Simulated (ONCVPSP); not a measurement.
**Pseudopotential generation for F: ONCV, LDA (Perdew-Wang 92)**

Task: generate the file, and judge it by its errors in other configurations, its logarithmic derivatives, its ghosts and its cutoff.

Method: ONCVPSP 4.0.1, LDA (Perdew-Wang 92), scalar-relativistic.

## 1. The atom and the settings

The settings as typed:

| Item | Value |
| --- | --- |
| element | fluorine (F, Z = 9) |
| type | optimised norm-conserving Vanderbilt (ONCV) |
| frozen core | [He] |
| valence charge | 7 |
| reference configuration | 2s2 2p5 |
| partial waves | 2s: rc 0.60 bohr, ncon 3, nbas 6, qcut 11 1/bohr, 2 projectors, debl 3.4 Ha; 2p: rc 0.90 bohr, ncon 4, nbas 7, qcut 7.3 1/bohr, 1 projector |
| local potential | polynomial inside 0.50 bohr (lpopt 5, dvloc0 0 Ha) |
| core correction | Teter function, fcfact 4, rcfact 1.3 |

## 2. Generation

F.dat

```
# ATOM AND REFERENCE CONFIGURATION
# atsym  z   nc   nv     iexc    psfile
  F 9.00    1    2  -001012      upf
#
#   n    l    f
    1    0    2.00
    2    0    2.00
    2    1    5.00
#
# PSEUDOPOTENTIAL AND OPTIMIZATION
# lmax
    1
#
#   l,   rc,      ep,       ncon, nbas, qcut
    0    0.60    0.00    3    6   11.00
    1    0.90    0.00    4    7    7.30
#
# LOCAL POTENTIAL
# lloc, lpopt,  rc(5),   dvloc0
    4    5    0.50    0.00
#
# VANDERBILT-KLEINMAN-BYLANDER PROJECTORs
# l, nproj, debl
    0    2    3.40
    1    1    2.80
#
# MODEL CORE CHARGE
# icmod, fcfact, rcfact
    3    4.00    1.30
#
# LOG DERIVATIVE ANALYSIS
# epsh1, epsh2, depsh
   -3.00    5.00    0.02
#
# OUTPUT GRID
# rlmax, drl
    6.00    0.01
#
# TEST CONFIGURATIONS
# ncnf
    4
# nvcnf
#   n    l    f
    2
    2    0    2.00
    2    1    4.00
#
    2
    2    0    2.00
    2    1    3.00
#
    2
    2    0    2.00
    2    1    2.00
#
    2
    2    0    1.00
    2    1    5.00
#
```

The run is started by

```
oncvpsp.x < F.dat > F.out
```

Output in F.out (without the consistency checks and plot data):

```text
ONCVPSP  (Optimized Norm-Conservinng Vanderbilt PSeudopotential)
scalar-relativistic version 4.0.1

#   n    l    f        energy (Ha)
    1    0    2.00    -2.4215805E+01
    2    0    2.00    -1.0895829E+00
    2    1    5.00    -4.1509348E-01

Reference configufation results
  iterations    19
  all-electron total energy (Ha)   -9.91888721D+01

Begin loop to  construct optimized pseudo wave functions
and semi-local pseudopoentials for all angular momenta

   Wellstate for l =  0  n =  3
     eigenvalue =   2.3104
     asymptotic potential =   2.8104
     half-point radius =  1.6196

Calculating optimized projector #   1

 for l=   0

    Fraction of norm inside rc  0.172969
    Optimizing pswf for qcut=  10.97 a_B^-1,  ecut=  60.21 Ha
    Residual kinetic energy error=  4.37D-04 Ha

    Energy error per electron        Cutoff
         Ha          eV             Ha
         0.01000     0.27211       39.50
         0.00100     0.02721       54.92
         0.00010     0.00272      101.88
         0.00001     0.00027      207.11

Calculating optimized projector #   2

 for l=   0

    Fraction of norm inside rc  0.061765
    Optimizing pswf for qcut=  10.97 a_B^-1,  ecut=  60.21 Ha
    Residual kinetic energy error=  1.07D-03 Ha

    Energy error per electron        Cutoff
         Ha          eV             Ha
         0.01000     0.27211       34.51
         0.00100     0.02721       78.67
         0.00010     0.00272      348.09
         0.00001     0.00027      553.52

Calculating optimized projector #   1

 for l=   1

    Fraction of norm inside rc  0.455078
    Optimizing pswf for qcut=   7.30 a_B^-1,  ecut=  26.67 Ha
    Residual kinetic energy error=  8.14D-02 Ha

    Energy error per electron        Cutoff
         Ha          eV             Ha
         0.01000     0.27211       90.04
         0.00100     0.02721      171.35
         0.00010     0.00272      199.38
         0.00001     0.00027      304.42

Construct Vanderbilt / Kleinmman-Bylander projectors

B matrix Hermiticity error, ll=   0
   1   2    2.5292E-04

  Orthonormal projector coefficients  3.7581E+01  1.0961E+01

Model core correction analysis
  based on d2Exc/dn_idn_j

d2excae - all-electron derivatives

   -5.259464D-02   -4.621382D-02
   -4.621484D-02   -4.506321D-02

d2excps - pseudofunction derivatives with no core correction

   -5.324654D-02   -4.948498D-02
   -4.948560D-02   -4.803407D-02

rms 2nd derivative error    2.768096E-03

rmatch, rhocmatch    0.3316   17.6422

Teter function model core charge with specified parameters

d2excps - pseudofunction derivatives with core correction

   -5.234875D-02   -4.843946D-02
   -4.844017D-02   -4.678337D-02

rms 2nd derivative error    1.797569E-03

Pseudoatom total energy  -23.996971

Diagnostic tests using Vanderbilt-Kleinman-Bylander pseudopotentials
  1 or more projectors used as specified by nproj input data

   l    rcore       rmatch      e in        delta e   norm test  slope test

   0   0.6031116   0.6214234  -1.0895829  -0.0000315   1.0000336   1.0000406
   0   0.6031116   0.6214234   2.3104171   0.0009016   1.0002460   1.0002460

   1   0.9004558   0.9277956  -0.4150935  -0.0000112   0.9999987   1.0000278

 Testing for bound ghosts
   n   l    E NL Schr. Eq   E Basis Diag.   E Cutoff

   1   0       -1.089614       -0.817867    341.30

   2   1       -0.415105       -0.365527    189.18

 Testing for highly-localized positive-energy ghosts
       l    <radius>/rc     E Basis Diag.   E Cutoff

Test configuration 0

   n   l     f        eae           eps        diff
   1   0  2.0000  -24.21580463
   2   0  2.0000   -1.08958287   -1.08961434   -3.15D-05
   2   1  5.0000   -0.41509348   -0.41510464   -1.12D-05

    Total energies and differences
      AE_ref= -9.91888721D+01  AE_tst= -9.91888721D+01  dif=  0.00D+00
      PS_ref= -2.39969709D+01  PS_tst= -2.39969709D+01  dif=  0.00D+00
      PSP excitation error=  0.00D+00

Test configuration 1

   n   l     f        eae           eps        diff
   1   0  2.0000  -24.97733168
   2   0  2.0000   -1.73003278   -1.73079431   -7.62D-04
   2   1  4.0000   -1.04586209   -1.04530102    5.61D-04

    Total energies and differences
      AE_ref= -9.91888721D+01  AE_tst= -9.84701333D+01  dif=  7.19D-01
      PS_ref= -2.39969709D+01  PS_tst= -2.32783409D+01  dif=  7.19D-01
      PSP excitation error=  1.09D-04

Test configuration 2

   n   l     f        eae           eps        diff
   1   0  2.0000  -25.93603064
   2   0  2.0000   -2.48476370   -2.48541579   -6.52D-04
   2   1  3.0000   -1.80514109   -1.80121338    3.93D-03

    Total energies and differences
      AE_ref= -9.91888721D+01  AE_tst= -9.70546157D+01  dif=  2.13D+00
      PS_ref= -2.39969709D+01  PS_tst= -2.18646374D+01  dif=  2.13D+00
      PSP excitation error=  1.92D-03

Test configuration 3

   n   l     f        eae           eps        diff
   1   0  2.0000  -27.07676834
   2   0  2.0000   -3.33555757   -3.33301297    2.54D-03
   2   1  2.0000   -2.67718527   -2.66336330    1.38D-02

    Total energies and differences
      AE_ref= -9.91888721D+01  AE_tst= -9.48224572D+01  dif=  4.37D+00
      PS_ref= -2.39969709D+01  PS_tst= -1.96405247D+01  dif=  4.36D+00
      PSP excitation error=  9.97D-03

Test configuration 4

   n   l     f        eae           eps        diff
   1   0  2.0000  -24.97478519
   2   0  1.0000   -1.73649635   -1.73678283   -2.86D-04
   2   1  5.0000   -1.04943645   -1.05061077   -1.17D-03

    Total energies and differences
      AE_ref= -9.91888721D+01  AE_tst= -9.77845125D+01  dif=  1.40D+00
      PS_ref= -2.39969709D+01  PS_tst= -2.25925076D+01  dif=  1.40D+00
      PSP excitation error= -1.04D-04
```

Wall time 1.2 s (1 thread, shared host).

Partial waves on a coarse radial grid (AE all-electron, PS pseudo):

```csv
r (bohr),2p AE,2p PS
0.045,0.0359,0.0147
0.090,0.1176,0.0562
0.135,0.2201,0.1197
0.180,0.3282,0.1990
0.225,0.4328,0.2893
0.270,0.5289,0.3880
0.315,0.6139,0.4935
0.360,0.6868,0.6030
0.405,0.7476,0.7108
0.450,0.7969,0.8084
0.495,0.8354,0.8863
0.540,0.8642,0.9375
0.585,0.8844,0.9611
0.630,0.8971,0.9612
0.675,0.9033,0.9467
0.720,0.9039,0.9271
0.765,0.8998,0.9088
0.810,0.8919,0.8940
0.855,0.8807,0.8809
0.900,0.8669,0.8669
0.945,0.8510,0.8510
0.990,0.8334,0.8334
1.035,0.8145,0.8145
1.080,0.7946,0.7946
1.125,0.7740,0.7740
1.170,0.7529,0.7529
```

Densities times 4π (e/bohr³); a dash where the program caps the true core:

```csv
r (bohr),pseudo valence,true core,model core
0.045,2.188,–,68.15
0.135,6.021,–,51.6
0.225,11.18,101.4,29.11
0.315,16.2,23.27,11.78
0.405,20.22,5.281,3.167
0.495,21.28,1.219,0.471
0.585,18.56,0.2875,0.02117
0.675,14.23,0.0686,0.0007175
0.765,10.62,0.01657,0.0008916
0.855,8.077,0.004023,3.422e-06
0.945,6.153,0.0009924,6.703e-05
1.035,4.66,0.000246,9.665e-06
1.125,3.518,6.162e-05,4.551e-06
```

## 3. The configuration tests of the same run

The tests as a table, with energies relative to 2s2 2p5.

| valence configuration | charge | ΔE all-electron (eV) | error AE − PS (meV) |
| --- | --- | --- | --- |
| 2s2 2p4 | +1 | 19.558 | +3.0 |
| 2s2 2p3 | +2 | 58.076 | +52 |
| 2s2 2p2 | +3 | 118.816 | +271 |
| 2s1 2p5 | +1 | 38.215 | -2.8 |

## 4. Logarithmic derivatives

Taken from the files of the generation run. The phase is arctan(r·R′/R) of the radial function R, unwrapped, with energies in Ha. A pole is an energy at which the radial function vanishes at the test radius. The pseudo phase is shifted by a multiple of π to meet the all-electron one at the reference energy. Levels narrower than the energy grid can be missing from the poles. The last column is the largest difference on the grid between −0.5 and +0.5 Ha.

| channel | radius (bohr) | reference (Ha) | poles AE | poles PS | window around the reference with phases within 0.05 rad (Ha) | largest difference near zero (rad) |
| --- | --- | --- | --- | --- | --- | --- |
| s | 0.61 | -1.09 | none | none | the whole range | 0.000 |
| p | 0.91 | -0.42 | 3.05 | 3.21 | the whole range | 0.001 |

Phases (rad) along the scan:

```csv
E (Ha),p AE,p PS,s AE,s PS
-2.98,0.483,0.491,0.007,0.007
-2.54,0.284,0.292,-0.087,-0.088
-2.10,0.034,0.040,-0.183,-0.183
-1.66,-0.252,-0.248,-0.278,-0.278
-1.22,-0.534,-0.532,-0.370,-0.370
-0.78,-0.776,-0.776,-0.459,-0.459
-0.34,-0.967,-0.967,-0.543,-0.543
0.10,-1.113,-1.112,-0.622,-0.622
0.54,-1.226,-1.224,-0.695,-0.695
0.98,-1.314,-1.311,-0.763,-0.763
1.42,-1.386,-1.381,-0.825,-0.824
1.86,-1.445,-1.439,-0.881,-0.881
2.30,-1.496,-1.488,-0.932,-0.932
2.74,-1.542,-1.530,-0.980,-0.980
3.18,-1.583,-1.569,-1.022,-1.022
3.62,-1.622,-1.603,-1.062,-1.062
4.06,-1.659,-1.636,-1.098,-1.098
4.50,-1.696,-1.668,-1.131,-1.131
4.94,-1.733,-1.699,-1.161,-1.161
```

## 5. Plane-wave cutoff and ghosts

Read off the output, the cutoffs (Ha) at which the residual kinetic energy of the hardest occupied pseudo-wave falls to 1 and 0.1 mHa per electron: 171 Ha and 199 Ha.

The program's own ghost test: no bound ghost flagged; no localised positive-energy state flagged.

Cutoff (Ha) at which the first wave of each channel reaches a given error (Ha per electron):

```csv
error,s,p
1.0e-02,39.5,90.0
3.2e-03,47.5,153.6
1.0e-03,54.9,171.4
3.2e-04,63.4,185.8
1.0e-04,101.9,199.4
3.2e-05,174.9,253.5
1.0e-05,207.1,304.4
```

## 6. Outcome

```
                                                quantity                  value
  cutoffs for 1 and 0.1 mHa per electron, occupied waves      171 Ha and 199 Ha
                                            bound ghosts             none found
                                          GHOST(+) flags     none at low energy
                            largest test error (AE − PS)  +271 meV, for 2s2 2p2
largest phase difference near zero energy, channels read              0.001 rad
 rms error of d²Exc/dn², without and with the model core      2.77 and 1.80 mHa
```

**Reading.** The worst unpolarised test, 2s2 2p2, is off by 271 meV on 118.8 eV; by total energies transferability rates as fair for so large an energy. That test lies far up in energy; among those under 40 eV, nearer to bonding, the largest error is 3.0 meV. The potential is very hard: the looser tolerance needs 171 Ha. At the looser tolerance the 2p wave is the slowest; 2s needs 55 Ha. No bound ghost shows below the valence levels. Near zero energy the phases of the channels with partial waves agree within 0.001 rad.
